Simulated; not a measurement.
# YAlC6N6: from a guess to a relaxed structure, part 2 of 3

The task: take a trial cell of YAlC6N6 to zero force and stress.

DFT PBE, scalar-relativistic, plane waves, PAW. Earlier steps stand in the parts before.

### 3 Rough relaxation on the coarse mesh

Input file input.yaml:

```yaml
crystal:
  lattice:
    - [0.0, 5.255, 5.255]
    - [5.255, 0.0, 5.255]
    - [5.255, 5.255, 0.0]
  atoms:
    - { symbol: "Y", position: [0.5, 0.5, 0.5] }
    - { symbol: Al, position: [0.0, 0.0, 0.0] }
    - { symbol: C, position: [0.82159848, 0.17840152, 0.17840152] }
    - { symbol: C, position: [0.17840152, 0.82159848, 0.17840152] }
    - { symbol: C, position: [0.17840152, 0.17840152, 0.82159848] }
    - { symbol: C, position: [0.17840152, 0.82159848, 0.82159848] }
    - { symbol: C, position: [0.82159848, 0.17840152, 0.82159848] }
    - { symbol: C, position: [0.82159848, 0.82159848, 0.17840152] }
    - { symbol: "N", position: [0.71027593, 0.28972407, 0.28972407] }
    - { symbol: "N", position: [0.28972407, 0.71027593, 0.28972407] }
    - { symbol: "N", position: [0.28972407, 0.28972407, 0.71027593] }
    - { symbol: "N", position: [0.28972407, 0.71027593, 0.71027593] }
    - { symbol: "N", position: [0.71027593, 0.28972407, 0.71027593] }
    - { symbol: "N", position: [0.71027593, 0.71027593, 0.28972407] }
basis:
  ecutwfc: 420
kpoints:
  mp_grid: { grid: [4, 4, 4] }
hamiltonian:
  xc: pbe
scf:
  occupations: { method: gaussian, width: 0.1 }
  lower_state_search: "off"
output:
  forces: true
  stress: true
  eigenvalues: true
relax:
  adjacent_minimum: "off"
  f_tol: 0.04
  max_steps: 70
  cell: { stress_tol: 0.4 }
```

Launch:

```console
$ dft run input.yaml --threads 1 --pin off --max-ram 2560MiB --backend cpu --events-out ev --progress --plain --runs-dir out
```

Output:

```text
Warning: RAYON_NUM_THREADS=1 ignored (pool sized by the plan → 1); use --threads N
Engine: dft, x86_64-unknown-linux-gnu
Pseudopotentials: kind: paw
Pseudopotential: Y, paw, valence charge 11, recommended cutoff 420 eV (normal), Y.paw
Pseudopotential: Al, paw, valence charge 3, recommended cutoff 420 eV (normal), Al.paw
Pseudopotential: C, paw, valence charge 4, recommended cutoff 420 eV (normal), C.paw
Pseudopotential: N, paw, valence charge 5, recommended cutoff 420 eV (normal), N.paw
Functional definition: PBE
  parameter kappa = 0.804
  parameter beta = 0.06672455060314922
  exchange = pbe_x(kappa = kappa, mu = beta*pi^2/3)
  correlation = pbe_c(beta = beta)
Crystal: 14 atoms, lattice volume = 290.234 Å³
Basis set: ecut = 420 eV, 5769 PW (Γ), exchange–correlation on 100×100×100 points (8 copies of the dense FFT grid, shifted against one another)
Bands: 48, of which v1, the nominal top of the filled ones, is band 34 counted from 1 (33 counted from 0)
Symmetry: 48 space group operations
Space group: Fm-3m (ITA 225), of the structure as read, at distance tolerance 6.6e-5 Å
k-points: 8 of 64
Non-local potential: Y, projectors of the file, l = 0: 3, l = 1: 2, l = 2: 2, l = 3: 1
Non-local potential: Al, projectors of the file, l = 0: 2, l = 1: 2, l = 2: 1
Non-local potential: C, projectors of the file, l = 0: 2, l = 1: 2, l = 2: 1
Non-local potential: N, projectors of the file, l = 0: 2, l = 1: 2, l = 2: 1
PAW form: soft (Blöchl's): semilocal exchange-correlation on the pseudo side does not see the compensation charge
PAW one-centre angular grid: Y, 590 points (default); XC on 64 Gauss nodes
PAW one-centre angular grid: Al, 110 points (default); XC on 64 Gauss nodes
PAW one-centre angular grid: C, 110 points (default); XC on 64 Gauss nodes
PAW one-centre angular grid: N, 110 points (default); XC on 64 Gauss nodes
Initial density: superposition of atomic densities (neutral atoms: chi_scale 0, normalization atom), corrected by the library's trained network
Initial wavefunctions: pseudopotential atomic-orbital guess
Functional: x = pbe(κ = 0.804, μ = 0.2195149727645171), c = pbe(β = 0.06672455060314922)
SCF iter   1: F=—  HF=-8194.382004 eV  |F-HF|=—  |Δ(HF+E_count)|=         —  Δρ=3.91e-3  dr2=7.81e-2  ethr=1.77e-3  ⟨swp⟩=7.0  Hψ=1742  notcnv=0  defer=7
preconditioner: auto → Resta (q_TF=auto, 2.142 Å⁻¹)  ε∞=2.9  [insulator: Δε(μ)=3.937 eV  Ē_g=13.018 eV  σ=0.100 eV  W_gap=1.00  n_scr=58 (ndim 8)  ℏωp=17.7 eV  f_vac=0.342  D(μ)=0.00/eV (n_scr^D=0)  ε∞_Penn≈2.9  vacuum switching on, ρ_ref=1.2e-2 e/Å³]
SCF iter   2: F=—  HF=-8194.400195 eV  |F-HF|=—  |Δ(HF+E_count)|=   1.82e-2  Δρ=2.50e-3  dr2=1.62e-2  ethr=1.15e-4  ⟨swp⟩=2.1  Hψ=590  notcnv=0  defer=22
SCF iter   3: F=—  HF=-8194.409910 eV  |F-HF|=—  |Δ(HF+E_count)|=   9.71e-3  Δρ=1.56e-3  dr2=1.05e-2  ethr=2.38e-5  ⟨swp⟩=2.0  Hψ=561  notcnv=0  defer=22
SCF iter   4: F=—  HF=-8194.410265 eV  |F-HF|=—  |Δ(HF+E_count)|=   3.55e-4  Δρ=3.27e-4  dr2=3.43e-4  ethr=1.55e-5  ⟨swp⟩=2.0  Hψ=464  notcnv=0  defer=22
SCF iter   5: F=—  HF=-8194.410329 eV  |F-HF|=—  |Δ(HF+E_count)|=   6.38e-5  Δρ=7.00e-5  dr2=1.46e-5  ethr=5.04e-7  ⟨swp⟩=2.0  Hψ=492  notcnv=0  defer=22
SCF iter   6: F=—  HF=-8194.410415 eV  |F-HF|=—  |Δ(HF+E_count)|=   8.59e-5  Δρ=1.29e-5  dr2=3.60e-7  ethr=2.14e-8  ⟨swp⟩=2.0  Hψ=588  notcnv=0  defer=22
SCF iter   7: F=-8194.410415 eV  HF=-8194.410415 eV  |F-HF|=1.74e-9  |Δ(HF+E_count)|=   2.55e-7  Δρ=1.86e-6  dr2=1.04e-8  ethr=1.47e-10  ⟨swp⟩=14.6  Hψ=2218  notcnv=0
SCF 1 converged in 7 iterations: F = -8194.410415 eV  dr2 = 1.04e-8
relax step   1: F+E_penalty+E_count = -8194.41041490 eV  Δ(F+E_penalty+E_count) = +0.000e0 eV  max|allowed force component| = 3.471e0 eV/Å  Δτ_max = 0.0000 Å  P = +11.785 GPa  Ω = 290.234 Å³  (7 SCF iters, dr2 threshold 1.00e-7 eV, accepted)
Crystal: 14 atoms, lattice volume = 334.826 Å³
Basis set: ecut = 420 eV, 6567 PW (Γ), exchange–correlation on 100×100×100 points (8 copies of the dense FFT grid, shifted against one another)
Initial density: handed on by an earlier stage of this run
Initial wavefunctions: those handed on with the density
iter 1 solved again at ethr=2.17e-3 eV; its pass at ethr=3.10e-3 eV (dr2=1.48e0 eV) is discarded
SCF iter   1: F=—  HF=-8196.903534 eV  |F-HF|=—  |Δ(HF+E_count)|=         —  Δρ=1.87e-2  dr2=1.43e0  ethr=2.17e-3  ⟨swp⟩=1.0  Hψ=1774  notcnv=0
preconditioner: auto → Resta (q_TF=auto, 2.092 Å⁻¹)  ε∞=2.6  [insulator: Δε(μ)=4.254 eV  Ē_g=12.842 eV  σ=0.100 eV  W_gap=1.00  n_scr=58 (ndim 8)  ℏωp=16.5 eV  f_vac=0.407  D(μ)=0.00/eV (n_scr^D=0)  ε∞_Penn≈2.6  vacuum switching on, ρ_ref=1.2e-2 e/Å³]
SCF iter   2: F=—  HF=-8196.538620 eV  |F-HF|=—  |Δ(HF+E_count)|=   3.65e-1  Δρ=1.01e-2  dr2=4.67e-1  ethr=2.10e-3  ⟨swp⟩=3.5  Hψ=750  notcnv=0
SCF iter   3: F=—  HF=-8196.437928 eV  |F-HF|=—  |Δ(HF+E_count)|=   1.01e-1  Δρ=6.32e-3  dr2=2.16e-1  ethr=6.87e-4  ⟨swp⟩=2.0  Hψ=653  notcnv=0  defer=65
SCF iter   4: F=—  HF=-8196.387045 eV  |F-HF|=—  |Δ(HF+E_count)|=   5.09e-2  Δρ=1.18e-3  dr2=4.02e-3  ethr=3.18e-4  ⟨swp⟩=2.4  Hψ=558  notcnv=0  defer=65
SCF iter   5: F=—  HF=-8196.387390 eV  |F-HF|=—  |Δ(HF+E_count)|=   3.45e-4  Δρ=3.77e-4  dr2=6.79e-4  ethr=5.91e-6  ⟨swp⟩=2.0  Hψ=575  notcnv=0  defer=65
SCF iter   6: F=—  HF=-8196.387222 eV  |F-HF|=—  |Δ(HF+E_count)|=   1.68e-4  Δρ=1.33e-4  dr2=6.38e-5  ethr=9.99e-7  ⟨swp⟩=2.0  Hψ=545  notcnv=0  defer=65
SCF iter   7: F=—  HF=-8196.387216 eV  |F-HF|=—  |Δ(HF+E_count)|=   6.16e-6  Δρ=3.42e-5  dr2=5.75e-6  ethr=9.38e-8  ⟨swp⟩=2.0  Hψ=591  notcnv=0  defer=65
SCF iter   8: F=-8196.387214 eV  HF=-8196.387214 eV  |F-HF|=6.46e-8  |Δ(HF+E_count)|=   1.29e-6  Δρ=5.54e-6  dr2=1.10e-7  ethr=2.06e-9  ⟨swp⟩=12.9  Hψ=2049  notcnv=0
SCF 2 converged in 8 iterations: F = -8196.387214 eV  dr2 = 1.10e-7
relax step   2: F+E_penalty+E_count = -8196.38721441 eV  Δ(F+E_penalty+E_count) = -1.977e0 eV  max|allowed force component| = 1.216e0 eV/Å  Δτ_max = 0.0673 Å  P = +2.829 GPa  Ω = 334.826 Å³  energy of the carried Pulay correction = -7.735e-2 eV  (8 SCF iters, dr2 threshold 1.40e-6 eV, accepted)
Crystal: 14 atoms, lattice volume = 346.060 Å³
Basis set: ecut = 420 eV, 6735 PW (Γ), exchange–correlation on 100×100×100 points (8 copies of the dense FFT grid, shifted against one another)
iter 1 solved again at ethr=1.29e-3 eV; its pass at ethr=3.10e-3 eV (dr2=8.81e-1 eV) is discarded
SCF iter   1: F=—  HF=-8197.075157 eV  |F-HF|=—  |Δ(HF+E_count)|=         —  Δρ=1.85e-2  dr2=9.31e-1  ethr=1.29e-3  ⟨swp⟩=1.0  Hψ=1819  notcnv=0
preconditioner: auto → Resta (q_TF=auto, 2.080 Å⁻¹)  ε∞=2.6  [insulator: Δε(μ)=4.228 eV  Ē_g=12.892 eV  σ=0.100 eV  W_gap=1.00  n_scr=58 (ndim 8)  ℏωp=16.2 eV  f_vac=0.384  D(μ)=0.00/eV (n_scr^D=0)  ε∞_Penn≈2.6  vacuum switching on, ρ_ref=1.2e-2 e/Å³]
SCF iter   2: F=—  HF=-8196.968006 eV  |F-HF|=—  |Δ(HF+E_count)|=   1.07e-1  Δρ=1.08e-2  dr2=4.19e-1  ethr=1.29e-3  ⟨swp⟩=3.4  Hψ=885  notcnv=0  defer=1
SCF iter   3: F=—  HF=-8196.901475 eV  |F-HF|=—  |Δ(HF+E_count)|=   6.65e-2  Δρ=5.43e-3  dr2=4.37e-2  ethr=6.16e-4  ⟨swp⟩=2.8  Hψ=675  notcnv=0  defer=46
SCF iter   4: F=—  HF=-8196.894024 eV  |F-HF|=—  |Δ(HF+E_count)|=   7.45e-3  Δρ=1.03e-3  dr2=1.56e-3  ethr=6.42e-5  ⟨swp⟩=2.0  Hψ=527  notcnv=0  defer=53
SCF iter   5: F=—  HF=-8196.893919 eV  |F-HF|=—  |Δ(HF+E_count)|=   1.05e-4  Δρ=1.46e-4  dr2=5.23e-5  ethr=2.30e-6  ⟨swp⟩=2.4  Hψ=539  notcnv=0  defer=53
SCF iter   6: F=—  HF=-8196.893973 eV  |F-HF|=—  |Δ(HF+E_count)|=   5.37e-5  Δρ=2.45e-5  dr2=1.50e-6  ethr=7.69e-8  ⟨swp⟩=2.5  Hψ=564  notcnv=0  defer=53
SCF iter   7: F=-8196.893974 eV  HF=-8196.893974 eV  |F-HF|=6.33e-9  |Δ(HF+E_count)|=   1.04e-6  Δρ=2.36e-6  dr2=1.38e-8  ethr=2.06e-9  ⟨swp⟩=11.0  Hψ=1842  notcnv=0
the search or the solves at the SCF's close seem to have found levels that the self-consistency loop had missed (the run counts 2). By its estimate they hold under 1e-12 electrons; where the run keeps them, the occupations were computed again with them
SCF 3 converged in 7 iterations: F = -8196.893974 eV  dr2 = 1.38e-8
relax step   3: F+E_penalty+E_count = -8196.89397393 eV  Δ(F+E_penalty+E_count) = -5.068e-1 eV  max|allowed force component| = 3.315e-1 eV/Å  Δτ_max = 0.0606 Å  P = +0.500 GPa  Ω = 346.060 Å³  energy of the carried Pulay correction = -9.514e-2 eV  (7 SCF iters, dr2 threshold 1.40e-6 eV, accepted)
[... 11 lines left out ...]
relax step   4: F+E_penalty+E_count = -8196.87335224 eV  Δ(F+E_penalty+E_count) = +2.062e-2 eV  max|allowed force component| = 1.395e0 eV/Å  Δτ_max = 0.0341 Å  P = +1.035 GPa  Ω = 350.291 Å³  energy of the carried Pulay correction = -1.017e-1 eV  (6 SCF iters, dr2 threshold 1.40e-6 eV, rejected (line search))
[... 13 lines left out ...]
relax step   5: F+E_penalty+E_count = -8196.92150715 eV  Δ(F+E_penalty+E_count) = -2.753e-2 eV  max|allowed force component| = 5.980e-2 eV/Å  Δτ_max = 0.0166 Å  P = +0.174 GPa  Ω = 348.440 Å³  energy of the carried Pulay correction = -9.883e-2 eV  (8 SCF iters, accepted)
[... 10 lines left out ...]
relax step   6: F+E_penalty+E_count = -8196.92165767 eV  Δ(F+E_penalty+E_count) = -1.505e-4 eV  max|allowed force component| = 1.386e-3 eV/Å  Δτ_max = 0.0044 Å  P = +0.021 GPa  Ω = 349.503 Å³  energy of the carried Pulay correction = -1.005e-1 eV  (6 SCF iters, dr2 threshold 2.23e-7 eV, accepted)
[... 11 lines left out ...]
relax step   7: F+E_penalty+E_count = -8197.17235290 eV  Δ(F+E_penalty+E_count) = -2.507e-1 eV  max|allowed force component| = 1.206e-2 eV/Å  Δτ_max = 0.0000 Å  P = +0.915 GPa  Ω = 349.503 Å³  stress off target by 9.15e-1 GPa  SCF on the basis re-selected at this cell (its energy is not comparable with the rows above)  (6 SCF iters)
[... 12 lines left out ...]
relax step   8: F+E_penalty+E_count = -8197.18223616 eV  Δ(F+E_penalty+E_count) = -9.883e-3 eV  max|allowed force component| = 2.573e-2 eV/Å  Δτ_max = 0.0030 Å  P = +0.136 GPa  Ω = 355.344 Å³  energy of the carried Pulay correction = -9.546e-3 eV  (6 SCF iters, dr2 threshold 1.40e-6 eV, accepted)
iter 1 solved again at ethr=8.36e-8 eV; its pass at ethr=3.10e-3 eV (dr2=5.68e-5 eV) is discarded
SCF iter   1: F=—  HF=-8197.191140 eV  |F-HF|=—  |Δ(HF+E_count)|=         —  Δρ=6.16e-5  dr2=1.97e-6  ethr=8.36e-8  ⟨swp⟩=4.0  Hψ=2944  notcnv=0
preconditioner: auto → Resta (q_TF=auto, 2.071 Å⁻¹)  ε∞=2.6  [insulator: Δε(μ)=4.524 eV  Ē_g=12.832 eV  σ=0.100 eV  W_gap=1.00  n_scr=58 (ndim 8)  ℏωp=16.0 eV  f_vac=0.385  D(μ)=0.00/eV (n_scr^D=0)  ε∞_Penn≈2.6  vacuum switching on, ρ_ref=1.2e-2 e/Å³]
SCF iter   2: F=—  HF=-8197.191073 eV  |F-HF|=—  |Δ(HF+E_count)|=   6.75e-5  Δρ=3.10e-5  dr2=5.35e-7  ethr=2.90e-9  ⟨swp⟩=2.0  Hψ=576  notcnv=0
SCF iter   3: F=—  HF=-8197.191077 eV  |F-HF|=—  |Δ(HF+E_count)|=   3.93e-6  Δρ=1.28e-5  dr2=6.66e-7  ethr=7.87e-10  ⟨swp⟩=2.0  Hψ=624  notcnv=0
SCF iter   4: F=—  HF=-8197.191077 eV  |F-HF|=—  |Δ(HF+E_count)|=   1.89e-7  Δρ=3.00e-6  dr2=1.14e-8  ethr=7.87e-10  ⟨swp⟩=2.1  Hψ=553  notcnv=0
SCF iter   5: F=-8197.191077 eV  HF=-8197.191077 eV  |F-HF|=2.62e-10  |Δ(HF+E_count)|=   1.58e-8  Δρ=4.55e-7  dr2=3.24e-10  ethr=1.32e-11  ⟨swp⟩=7.2  Hψ=1526  notcnv=0
SCF 9 converged in 5 iterations: F = -8197.191077 eV  dr2 = 3.24e-10
relax step   9: F+E_penalty+E_count = -8197.19107673 eV  Δ(F+E_penalty+E_count) = -8.841e-3 eV  max|allowed force component| = 2.630e-2 eV/Å  Δτ_max = 0.0000 Å  P = +0.143 GPa  Ω = 355.344 Å³  stress off target by 1.43e-1 GPa  SCF on the basis re-selected at this cell (its energy is not comparable with the rows above)  (5 SCF iters)
basis re-selected at this cell: Δ(F+E_penalty+E_count) = -8.841e-3 eV, ΔP = +0.007 GPa vs the last step (what re-selecting the basis moved, of the pressure what is left beyond the Pulay correction that the steps carried, after the strain that the cell walked since its last selection, with what the two solves' SCF thresholds leave and, on support functions, any second-order correction that the steps lacked; it is no measure of the basis error at this ecutwfc). This SCF's stress stands 1.43e-1 GPa from its target on what of the cell is left free (relax.cell.stress_tol is 4.00e-1 GPa) and its largest allowed force component is 2.63e-2 eV/Å (relax.f_tol is 4.00e-2 eV/Å): within both
SCF converged after 5 iterations
Free energy (F): -8197.191077 eV
Harris-Foulkes:  -8197.191077 eV  (|F-HF|=2.62e-10)
Internal energy: -8197.191077 eV  (E = F + TS)
E sigma→0 (E₀):  -8197.191077 eV
Fermi energy:    -0.841743 eV
--- Per-component energies (eV) ---
  E_band       = -679.649671
  E_kinetic    = 1610.657877
  E_local      = -5591.345130  (includes V_loc(G=0)·N_el)
  E_nonlocal   = 513.279848
  E_hartree    = 2008.099651
  E_xc         = -843.867219
  E_vxc        = -1017.183910  (∫ρ·V_xc dr)
  E_paw        = -4651.626701  (= ΣΔE_a)
  E_vpaw       = -211.259301  (= ΣTr[D̂ρ^β])
  E_aug_tail   = 0.000619  (compensation charges beyond the density's cutoff)
  E_ewald      = -1242.390021
  E_smearing   = -0.000000  (= −TS)
  E_closure    = -0.000000  (closes the sum)
  Σ components = -8197.191077   (vs F -8197.191077, Δ=0.00e0)
--- Forces (eV/Å), atoms counted from 1 ---
  atom   1  Y      0.00000000     0.00000000    -0.00000000
  atom   2  Al     0.00000000     0.00000000    -0.00000000
  atom   3  C      0.01517438    -0.00000000    -0.00000000
  atom   4  C      0.00000000     0.01517438    -0.00000000
  atom   5  C     -0.00000000    -0.00000000     0.01517438
  atom   6  C     -0.01517438     0.00000000     0.00000000
  atom   7  C      0.00000000    -0.01517438     0.00000000
  atom   8  C      0.00000000     0.00000000    -0.01517438
  atom   9  N     -0.02629967     0.00000000     0.00000000
  atom  10  N      0.00000000    -0.02629967     0.00000000
  atom  11  N      0.00000000     0.00000000    -0.02629967
  atom  12  N      0.02629967    -0.00000000    -0.00000000
  atom  13  N     -0.00000000     0.02629967    -0.00000000
  atom  14  N     -0.00000000    -0.00000000     0.02629967
  max |Σ_I F_I| component: 2.08e-17 eV/Å
--- Stress (GPa, compression-positive) ---
        0.142946       0.000000      -0.000000
        0.000000       0.142946      -0.000000
       -0.000000       0.000000       0.142946
  P = ⅓ Tr σ = 0.1429 GPa (1.429 kbar)
--- Band table (eV; the first three rows and the last of 8) ---
  k-point 0: bands = ["-42.7642", "-22.8182", "-22.8182", "-22.8182", "-18.0882", "-17.9615", "-17.9615", "-17.9274", "-17.9274", "-17.9274", "-9.3651", "-7.0714", "-7.0714", "-7.0714", "-7.0064", "-7.0064", "-6.5073", "-4.7373", "-4.7373", "-4.7373", "-4.7242", "-4.7242", "-4.7242", "-3.9882", "-3.9882", "-3.9882", "-3.8576", "-3.8576", "-3.8576", "-3.6428", "-3.6428", "-3.6428", "-3.3485", "-3.3485", "1.4186", "1.4186", "1.4186", "3.8088", "3.8127", "3.8127", "3.8127", "4.5421", "4.5421", "4.5421", "4.9818", "4.9818", "4.9818", "5.8278"]
  k-point 1: bands = ["-42.7642", "-22.8182", "-22.8181", "-22.8181", "-18.0678", "-17.9754", "-17.9754", "-17.9489", "-17.9134", "-17.9134", "-9.3038", "-7.4436", "-7.3254", "-7.3254", "-6.6382", "-6.6382", "-6.0421", "-4.9976", "-4.9866", "-4.9866", "-4.6220", "-4.6220", "-4.5551", "-4.0968", "-4.0968", "-3.9521", "-3.9416", "-3.8845", "-3.8845", "-3.6962", "-3.6271", "-3.6271", "-3.2196", "-3.2196", "1.6692", "1.7058", "1.7058", "3.2537", "3.4871", "3.4871", "4.1029", "4.1902", "4.1902", "4.6793", "5.2477", "5.5114", "5.5114", "5.6163"]
  k-point 2: bands = ["-42.7642", "-22.8183", "-22.8181", "-22.8181", "-18.0336", "-17.9848", "-17.9848", "-17.9842", "-17.9040", "-17.9040", "-9.2334", "-7.6850", "-7.4257", "-7.4257", "-6.3826", "-6.3826", "-5.4592", "-5.4271", "-5.2426", "-5.2426", "-4.4476", "-4.4357", "-4.4357", "-4.3165", "-4.3165", "-4.0726", "-3.8781", "-3.8781", "-3.8412", "-3.8036", "-3.6344", "-3.6344", "-3.1076", "-3.1076", "2.1797", "2.2850", "2.2850", "2.5525", "2.7135", "2.7135", "4.3941", "4.3941", "4.7240", "4.8791", "5.0433", "5.1168", "5.1168", "5.4631"]
  k-point 7: bands = ["-42.7642", "-22.8182", "-22.8182", "-22.8182", "-18.0279", "-18.0208", "-17.9740", "-17.9281", "-17.9281", "-17.9163", "-9.2820", "-7.5686", "-7.1832", "-7.0285", "-7.0285", "-6.7077", "-5.8148", "-5.2839", "-5.0035", "-5.0035", "-4.5045", "-4.5045", "-4.2713", "-4.2046", "-4.1341", "-4.1341", "-4.0813", "-3.8363", "-3.8363", "-3.7326", "-3.5787", "-3.5787", "-3.3797", "-3.1792", "1.9481", "1.9481", "2.6333", "3.0049", "3.3039", "3.3039", "4.0199", "4.0724", "4.0724", "4.2185", "5.1511", "5.1511", "5.3551", "5.3551"]
--- Relaxed structure (7 steps of the walk, 6 accepted, 2 SCFs on fresh bases) ---
  F+E_penalty+E_count = -8197.19107673 eV   max|allowed force component| = 2.630e-2 eV/Å   (the final SCF, on the basis selected at the relaxed cell)
  cell:  # Å, volume = 355.3441 Å³
    - [1.686891832304335e-33, 5.621769636200601, 5.621769636200601]
    - [5.621769636200601, 2.661291661079925e-33, 5.621769636200601]
    - [5.621769636200601, 5.621769636200601, 1.353856272177961e-33]
  atoms:
    - { symbol: Y, position: [0.49999999999999994, 0.49999999999999994, 0.49999999999999994] }
    - { symbol: Al, position: [-3.477935472428726e-19, 1.562123559650204e-19, -4.155838149257994e-19] }
    - { symbol: C, position: [0.8140850405942328, 0.18591495940576713, 0.18591495940576713] }
    - { symbol: C, position: [0.18591495940576713, 0.8140850405942328, 0.18591495940576713] }
    - { symbol: C, position: [0.18591495940576716, 0.18591495940576716, 0.8140850405942327] }
    - { symbol: C, position: [0.18591495940576708, 0.8140850405942328, 0.8140850405942328] }
    - { symbol: C, position: [0.8140850405942328, 0.18591495940576708, 0.8140850405942328] }
    - { symbol: C, position: [0.8140850405942328, 0.8140850405942328, 0.18591495940576708] }
    - { symbol: N, position: [0.7103649236855827, 0.2896350763144172, 0.28963507631441715] }
    - { symbol: N, position: [0.2896350763144172, 0.7103649236855827, 0.28963507631441715] }
    - { symbol: N, position: [0.2896350763144172, 0.2896350763144172, 0.7103649236855827] }
    - { symbol: N, position: [0.2896350763144172, 0.7103649236855827, 0.7103649236855827] }
    - { symbol: N, position: [0.7103649236855827, 0.2896350763144172, 0.7103649236855827] }
    - { symbol: N, position: [0.7103649236855827, 0.7103649236855827, 0.2896350763144172] }
```

Run time: 41 s. Hardware: 1 thread of INTEL XEON PLATINUM 8581C at 2.30GHz (Emerald Rapids), shared host; peak memory 0.67 GiB.

The steps of the relaxation:

```
step  energy from step 1 (eV/cell)  largest force component (eV/Å)  pressure (GPa)  volume (Å³)
   1                        0.0000                          3.4714           11.79       290.23
   2                       -1.9768                          1.2156            2.83       334.83
   3                       -2.4836                          0.3315            0.50       346.06
   4                       -2.4629                          1.3950            1.03       350.29
   5                       -2.5111                          0.0598            0.17       348.44
   6                       -2.5112                          0.0014            0.02       349.50
   7                       -2.7619                          0.0121            0.92       349.50
   8                       -2.7718                          0.0257            0.14       355.34
   9                       -2.7807                          0.0263            0.14       355.34
```

Step 1 is the start. Steps 7, 9 each repeat the geometry before them on a plane-wave basis chosen anew, so the energy can jump there without any move. Step 4 was tried and not accepted.

|  | before | after | change |
| --- | --- | --- | --- |
| a (Å) | 7.432 | 7.950 | +7.0 % |
| b (Å) | 7.432 | 7.950 | +7.0 % |
| c (Å) | 7.432 | 7.950 | +7.0 % |
| volume (Å³/atom) | 20.73 | 25.38 | +22.4 % |
| shortest distance (Å) | 1.170 | 1.166 | -0.3 % |
| space group (0.01 Å) | Fm-3m | Fm-3m | same |

Forces and stress were held to the start's 48 operations: a distortion of lower symmetry was not tested.

(Continued in part 3 of 3.)
